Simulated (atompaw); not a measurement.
**A PAW (atompaw) potential for gadolinium, from input to tests**

Do these settings give a usable potential? It is generated, then checked for scattering, ghosts and hardness.

The numbers are computed with atompaw 4.2.0.5 (PBE, scalar-relativistic, spin-unpolarised reference atom).

## Step 1: Starting point

The settings as typed:

```
element                 : gadolinium (Gd, Z = 64)
type                    : PAW
frozen core             : [Kr] 4d10
valence charge          : 18
reference configuration : 4f7 5s2 5p6 5d0 6s0 6p0 (charge +3)
partial waves           : 5s (bound): rc 1.75 bohr; 6s (bound, empty): rc 3.00 bohr; 5p (bound): rc 2.65 bohr; 6p (bound, empty): rc 3.00 bohr; 5d (bound, empty): rc 3.00 bohr; 5d channel at 0.55 Ry: rc 3.00 bohr; 4f (bound): rc 1.45 bohr; 4f channel at 0.2 Ry: rc 1.45 bohr
local potential         : troulliermartins scheme with l = 4 at 0 Ry, radius 2.40 bohr
core correction         : smooth core density matched at 2.35 bohr
augmentation charge     : besselshape compensation charge, radius 2.55 bohr; PAW radius 3.00 bohr; waves and projectors: custom rrkj vanderbiltortho
```

The nodes and maxima of the atom's own shells, from an earlier all-electron run, set the scale for the radii.

All-electron outer shells of the reference configuration (PBE, scalar-relativistic, ld1.x):

```
shell  level (eV)  outermost node (bohr)  outermost maximum (bohr)
   4p     -301.44                   0.29                      0.54
   4d     -172.79                   0.27                      0.56
   5s      -74.68                   0.65                      1.20
   5p      -51.84                   0.70                      1.35
   4f      -33.70                      –                      0.56
   5d      -24.69                   0.79                      1.81
   6s      -22.53                   1.56                      2.87
   6p      -17.14                   1.81                      3.37
```

## Step 2: Generating the potential

Contents of Gd.input:

```
Gd 64
GGA-PBE scalarrelativistic loggrid 2001 logderivrange -7 5 301
6 6 5 4 0 0
6 0 0
6 1 0
5 2 0
4 3 7
0 0 0
c
c
c
c
v
v
c
c
c
v
v
c
c
v
v
3
3.00 2.55 2.40 2.35
n
n
y
0.55
n
y
0.2
n
custom rrkj vanderbiltortho besselshape
4 0 troulliermartins
1.75
3.00
2.65
3.00
3.00
3.00
1.45
1.45
PWSCFOUT
UPFDX 0.0125d0 UPFXMIN -7.d0 UPFZMESH 64.d0
END
```

Launch:

```sh
$ atompaw < Gd.input > Gd.log
```

The output, the file Gd (summary file):

```text
 Completed calculations for Gd (AE)

 Exchange-correlation type: GGA, Perdew-Burke-Ernzerhof

 Radial integration grid is logarithmic 
 r0 =   1.0575335E-04 h =   6.7682145E-03   n =      2001 rmax =   8.0000000E+01

 Scalar relativistic calculation

 AEatom converged in  36 iterations
   nz     =  64.00
   delta  =       2.038237722639E-15

 All Electron Orbital energies:         
  n  l      occupancy      energy
  1  0      2.0000000E+00 -3.6845001E+03
  2  0      2.0000000E+00 -6.0990380E+02
  3  0      2.0000000E+00 -1.3664100E+02
  4  0      2.0000000E+00 -2.8993537E+01
  5  0      2.0000000E+00 -5.4889604E+00
  6  0      0.0000000E+00 -1.6557882E+00
  2  1      6.0000000E+00 -5.4291517E+02
  3  1      6.0000000E+00 -1.1589214E+02
  4  1      6.0000000E+00 -2.2155739E+01
  5  1      6.0000000E+00 -3.8104650E+00
  6  1      0.0000000E+00 -1.2599937E+00
  3  2      1.0000000E+01 -8.8518694E+01
  4  2      1.0000000E+01 -1.2699655E+01
  5  2      0.0000000E+00 -1.8144171E+00
  4  3      7.0000000E+00 -2.4765799E+00

 Total energy
   Total                    :   -22539.40400615563703

 ---
 Completed calculations for Gd (SC)

 Exchange-correlation type: GGA, Perdew-Burke-Ernzerhof

 Radial integration grid is logarithmic 
 r0 =   1.0575335E-04 h =   6.7682145E-03   n =      2001 rmax =   8.0000000E+01

 Scalar relativistic calculation

 SCatom converged in   4 iterations
   nz     =  64.00
   delta  =       8.327869093762E-17

 Valence Electron Orbital energies:         
  n  l      occupancy      energy
   5  0      2.0000000E+00 -5.4889604E+00
   6  0      0.0000000E+00 -1.6557882E+00
   5  1      6.0000000E+00 -3.8104650E+00
   6  1      0.0000000E+00 -1.2599937E+00
   5  2      0.0000000E+00 -1.8144171E+00
   4  3      7.0000000E+00 -2.4765799E+00

 Total energy
   Total                    :   -22539.40400615306135
   Valence                  :     -680.13319959173441

 PAW parameters: 
       lmax =            3
         rc =    3.0023901880053487     
        irc =         1516
   rc_shape =    2.5522245215491774     
    rc_vloc =    2.4013925716852662     
    rc_core =    2.3531227138187689     
   Vloc: Norm-conserving Troullier-Martins with l= 4;e=   0.0000E+00
   Projector type: RRKJ pseudization + Vanderbilt ortho.
   Bessel compensation charge shape zeroed at   2.5522E+00

 Number of basis functions     8
 No.   n  nodes  l      Energy         Cp coeff         Occ
  1    5    4    0   -0.5488960E+01  0.3257834E+00  0.2000000E+01
  2    6    5    0   -0.1655788E+01  0.1741519E+01  0.0000000E+00
  3    5    3    1   -0.3810465E+01  0.1116987E+01  0.6000000E+01
  4    6    4    1   -0.1259994E+01  0.3614566E+01  0.0000000E+00
  5    5    2    2   -0.1814417E+01  0.1430793E+01  0.0000000E+00
  6  999    3    2    0.5500000E+00  0.5763153E+00  0.0000000E+00
  7    4    0    3   -0.2476580E+01 -0.1080067E+00  0.7000000E+01
  8  999    1    3    0.2000000E+00  0.8502559E+01  0.0000000E+00

 Eigenvalues of overlap operator (in the basis of projectors):
    1        1.65379310E-01
    2        7.53784824E-01
    3        1.32195314E+00
    4        3.45383546E+00
    5        1.81571005E+01
    6        1.72218314E+02
    7        4.49603712E+02
    8        4.74363229E+02

 Orbital leakage outside PAW augmentation regions
   orb  is_core?  %out_of_sphere
   1 0    T           0.00
   2 0    T           0.00
   3 0    T          -0.00
   4 0    T           0.00
   5 0    F           0.21
   6 0    F          52.81
   2 1    T           0.00
   3 1    T          -0.00
   4 1    T           0.00
   5 1    F           1.20
   6 1    F          73.22
   3 2    T           0.00
   4 2    T           0.00
   5 2    F          14.60
   4 3    F           0.23

 Summary of PAW energies
   Total valence energy     :   -680.13263300328833
   Smooth energy            :     29.03661811248280
   One center               :   -709.16925111577109
   Smooth kinetic           :     50.88319233156212
   Vloc energy              :    -20.15773541838895
   Smooth exch-corr         :    -12.65227277354765
   One-center xc            :   -483.10869093074251
```

Wall time 18 s (1 thread, shared host).

Partial waves on a coarse radial grid (AE all-electron, PS pseudo):

```csv
r (bohr),6p AE,6p PS,4f AE,4f PS
0.115,-0.0574,-0.0005,0.1118,0.0007
0.231,-0.0859,-0.0019,0.5020,0.0103
0.346,0.1254,-0.0039,0.8557,0.0462
0.462,0.2038,-0.0061,1.0453,0.1251
0.577,0.1290,-0.0079,1.0895,0.2473
0.692,-0.0117,-0.0084,1.0485,0.3954
0.808,-0.1526,-0.0071,0.9666,0.5384
0.923,-0.2587,-0.0030,0.8714,0.6396
1.038,-0.3214,0.0045,0.7756,0.6797
1.154,-0.3422,0.0162,0.6847,0.6594
1.269,-0.3273,0.0325,0.6024,0.5999
1.385,-0.2842,0.0540,0.5277,0.5278
1.500,-0.2216,0.0804,0.4618,0.4618
1.615,-0.1459,0.1118,0.4036,0.4036
1.731,-0.0622,0.1483,0.3518,0.3518
1.846,0.0236,0.1886,0.3067,0.3067
1.962,0.1094,0.2328,0.2669,0.2669
2.077,0.1909,0.2790,0.2324,0.2324
2.192,0.2672,0.3266,0.2023,0.2023
2.308,0.3376,0.3747,0.1758,0.1758
2.423,0.3999,0.4212,0.1530,0.1530
2.538,0.4546,0.4654,0.1331,0.1331
2.654,0.5018,0.5062,0.1157,0.1157
2.769,0.5407,0.5420,0.1006,0.1006
2.885,0.5722,0.5723,0.0874,0.0874
3.000,0.5960,0.5960,0.0759,0.0759
```

## Step 3: Scattering by logarithmic derivatives

Taken from the files of the generation run. The phase is arctan(r·u′/u) with u = r·R, unwrapped, with energies in Ry. A pole is an energy at which the radial function vanishes at the test radius. The pseudo phase is shifted by a multiple of π to meet the all-electron one at the reference energy. Levels narrower than the energy grid can be missing from the poles. The last column is the largest difference on the grid between −1 and +1 Ry.

| channel | radius (bohr) | reference (Ry) | poles AE | poles PS | window around the reference with phases within 0.05 rad (Ry) | largest difference near zero (rad) |
| --- | --- | --- | --- | --- | --- | --- |
| s | 3.00 | -1.66 | -5.45, 0.39 | -5.45, -0.03, 2.73 | below -0.1 | 0.424 |
| p | 3.00 | -1.26 | -3.71, 1.65 | -3.71, 0.85 | below -0.3 | 0.091 |
| d | 3.00 | -1.81 | -1.33, 3.86 | -1.33, 3.26 | below 3.4 | 0.011 |
| f | 3.00 | -2.48 | -2.45, 1.39 | -2.45, 1.40 | below 3.3 | 0.001 |

Phases (rad) along the scan:

```csv
E (Ry),s AE,s PS,f AE,f PS
-7.00,1.411,1.409,1.435,1.435
-6.52,1.399,1.397,1.430,1.430
-6.04,1.379,1.377,1.423,1.423
-5.56,1.144,1.138,1.416,1.416
-5.08,-1.745,-1.748,1.407,1.407
-4.60,-1.778,-1.781,1.396,1.396
-4.12,-1.808,-1.812,1.383,1.383
-3.64,-1.848,-1.853,1.367,1.367
-3.16,-1.909,-1.915,1.343,1.343
-2.68,-2.022,-2.029,1.292,1.292
-2.20,-2.297,-2.305,-1.826,-1.826
-1.72,-3.224,-3.224,-1.899,-1.899
-1.24,-4.204,-4.213,-2.008,-2.008
-0.76,-4.499,-4.520,-2.272,-2.272
-0.28,-4.621,-4.658,-3.227,-3.226
0.20,-4.691,-4.764,-4.257,-4.257
0.68,-4.742,-4.930,-4.548,-4.548
1.16,-4.785,-6.475,-4.671,-4.671
1.64,-4.830,-7.651,-4.750,-4.749
2.12,-4.885,-7.782,-4.819,-4.817
2.60,-4.968,-7.841,-4.904,-4.897
3.08,-5.128,-7.883,-5.052,-5.030
3.56,-5.604,-7.921,-5.511,-5.391
4.04,-6.874,-7.963,-6.976,-6.709
4.52,-7.441,-8.018,-7.517,-7.440
5.00,-7.618,-8.112,-7.672,-7.634
```

## Step 4: Plane-wave convergence, by spherical Bessel functions

A separate test, outside the generator: the pseudo-atom's Hamiltonian at the reference potential is diagonalised in spherical Bessel functions j_l(qr) that vanish at 20 bohr, with q² up to the cutoff.

All-electron valence levels (Ry): 5s -5.4890, 6s -1.6558, 5p -3.8105, 6p -1.2600, 5d -1.8144, 4f -2.4766. The lowest levels of each channel (Ry) by cutoff; the last column sums, over occupied levels, occupation times the distance from the level at 400 Ry. A positive value at high cutoff is not a bound level.

```csv
cutoff (Ry),s #1,s #2,p #1,p #2,d #1,f #1,Σ f·Δε (mRy)
8,-5.4026,-1.6556,-3.7710,-1.2597,-1.7932,-0.6876,12932.5
12,-5.4793,-1.6558,-3.8099,-1.2599,-1.8141,-0.6939,12501.8
21,-5.4888,-1.6558,-3.8104,-1.2600,-1.8144,-0.7025,12419.4
30,-5.4888,-1.6558,-3.8104,-1.2600,-1.8144,-1.2583,8528.9
45,-5.4889,-1.6558,-3.8105,-1.2600,-1.8144,-2.4013,527.0
55,-5.4890,-1.6558,-3.8105,-1.2600,-1.8144,-2.4646,83.7
70,-5.4890,-1.6558,-3.8105,-1.2600,-1.8144,-2.4753,8.9
80,-5.4890,-1.6558,-3.8105,-1.2600,-1.8144,-2.4755,7.8
100,-5.4890,-1.6558,-3.8105,-1.2600,-1.8144,-2.4764,1.5
140,-5.4890,-1.6558,-3.8105,-1.2600,-1.8144,-2.4765,0.6
180,-5.4890,-1.6558,-3.8105,-1.2600,-1.8144,-2.4766,0.2
400,-5.4890,-1.6558,-3.8105,-1.2600,-1.8144,-2.4766,0.0
```

The sum stays within 10 mRy from 70 Ry and within 1 mRy from 140 Ry. The sum leaves out empty levels, which can need more. Ghost test: no level below the all-electron spectrum of its channel (s, p, d, f tested).

## Step 5: Results

```
                                                quantity                                              value
               cutoffs for 10 and 1 mRy, occupied levels                                   70 Ry and 140 Ry
                                            bound ghosts                                         none found
largest phase difference near zero energy, channels read                                          0.424 rad
         lowest eigenvalue of the overlap (Bessel basis)                                          0.304 (s)
        share of valence orbitals outside the PAW sphere  5s 0 %, 6s 53 %, 5p 1 %, 6p 73 %, 5d 15 %, 4f 0 %
                                                UPF file                                            written
```

**Reading.** It counts as of middling hardness, with 70 Ry needed at the looser tolerance. The slowest occupied level is 4f: taken alone it needs 90 Ry to come within 1 mRy, against 18 Ry for 5s. The Bessel-basis test finds no level below the valence levels. Of the channels read, s scatters worst near zero energy, by up to 0.42 rad. In the p channel the atom's pole at 1.65 Ry sits lower, at 0.85 Ry, in the pseudo curve. All of this concerns the isolated atom, not yet a solid.
